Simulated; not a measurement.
Runs of the program on MgTi2. It takes space group P6/mmm (No. 191, hexagonal). The conventional cell has a = 4.746 Å, b = 4.746 Å, c = 2.814 Å, α = 90.00°, β = 90.00°, γ = 120.00°. Mg (site symmetry 6/mmm) has 2 Mg at 2.81 Å and 12 Ti at 3.08 Å as nearest neighbours. Around Ti (site symmetry -6m2) lie 5 Ti at 2.74 to 2.81 Å and 6 Mg at 3.08 Å. The cell was built by a generator and needn't be a form met in nature.

```tsv
level	gap on the mesh (eV)	pressure (GPa)	relaxed volume (Å³/atom)
PBE	none	0.0	18.31
PBE+D3(BJ)	none	0.0	17.28
BLYP	none	0.0	18.68
PBE+D4	none	0.0	(a)
```

Alike in all rows: task relaxation of cell and atoms; potentials or basis built-in PAW; no spin polarisation; cell relaxed; k mesh 7 × 7 × 9; cutoff (eV) 420; smearing fermi-dirac 0.05 eV.

Question: Fill in the values left out.

Answer: (a) 18.01.

Caveats: the plane-wave basis is chosen anew once the cell has moved, so the energies of steps on either side of that aren't comparable; pairwise dispersion overbinds metals, which lowers pressure and volume (some runs); the potentials were made for another functional, which shifts forces and pressure (some runs); the PAW data sets come from PBE, with cores solved anew for the run's functional, which leaves a small shift of forces and pressure (some runs).

A k mesh can miss the band edges.

A gap of «none» marks a metal or a gap under the smearing width.

Not every run made on this cell is shown here.

Wall-clock times with 3 atoms in the input: BLYP cell relaxation, 5.1 s; PBE cell relaxation, 5.3 s; PBE+D4 cell relaxation, 5.9 s; PBE+D3(BJ) cell relaxation, 6.5 s. They ran on 2 threads of Arm Neoverse V2. Launch command: `dft run input.yaml --threads 2 --pin off --max-ram 5632MiB --backend cpu --events-out ev --progress --plain --runs-dir out`. Each time covers all that its run computed. The hosts were shared, so the times are rough. The program was a development build.
